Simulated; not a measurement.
NaTb2Sc2FeO9, 15 atoms in the cell. The typed cell holds 15 atoms: a = 5.426 Å, b = 5.433 Å, c = 7.038 Å, α = 89.91°, β = 89.97°, γ = 60.99°. The cell was built by a generator and needn't be a form met in nature.

- Program: an electronic-structure code
- Task: band structure
- Functional: BLYP
- Potentials or basis: built-in PAW
- Cutoff: 420 eV (not typed: the program's choice for these potentials)
- k mesh: 6 × 6 × 4
- Occupations: fermi-dirac, width 0.05 eV
- Spin: collinear spin, ferromagnetic start
- Starting moments: [0.0, 6.0, 6.0, 0.0, 0.0, 3.0, 0.0, 0.0, 0.0, 0.0, 0.0, 0.0, 0.0, 0.0, 0.0] μB
- Path: [["X", "G", "Y"], ["L", "G", "Z"], ["N", "G", "M"], ["R", "G"]]
- Points for each segment of the path: 10

Potentials or basis: built-in PAW.

The run is started by

```bash
$ dft run input.yaml --threads 8 --pin off --max-ram 20480MiB --backend cpu --events-out ev --progress --plain --runs-dir out
```

Hardware: 8 threads of Intel(R) Xeon(R) Platinum 8259CL CPU @ 2.50GHz (Skylake/Cascade Lake), on a shared host.

Question: Estimate the wall time of this run.

Answer: Run time: 17 min on 8 threads of Intel(R) Xeon(R) Platinum 8259CL CPU @ 2.50GHz (Skylake/Cascade Lake) (shared host), peak memory 7.5 GiB. Counts: scf iterations 80, plane waves 3541, k points 76, bands 107.
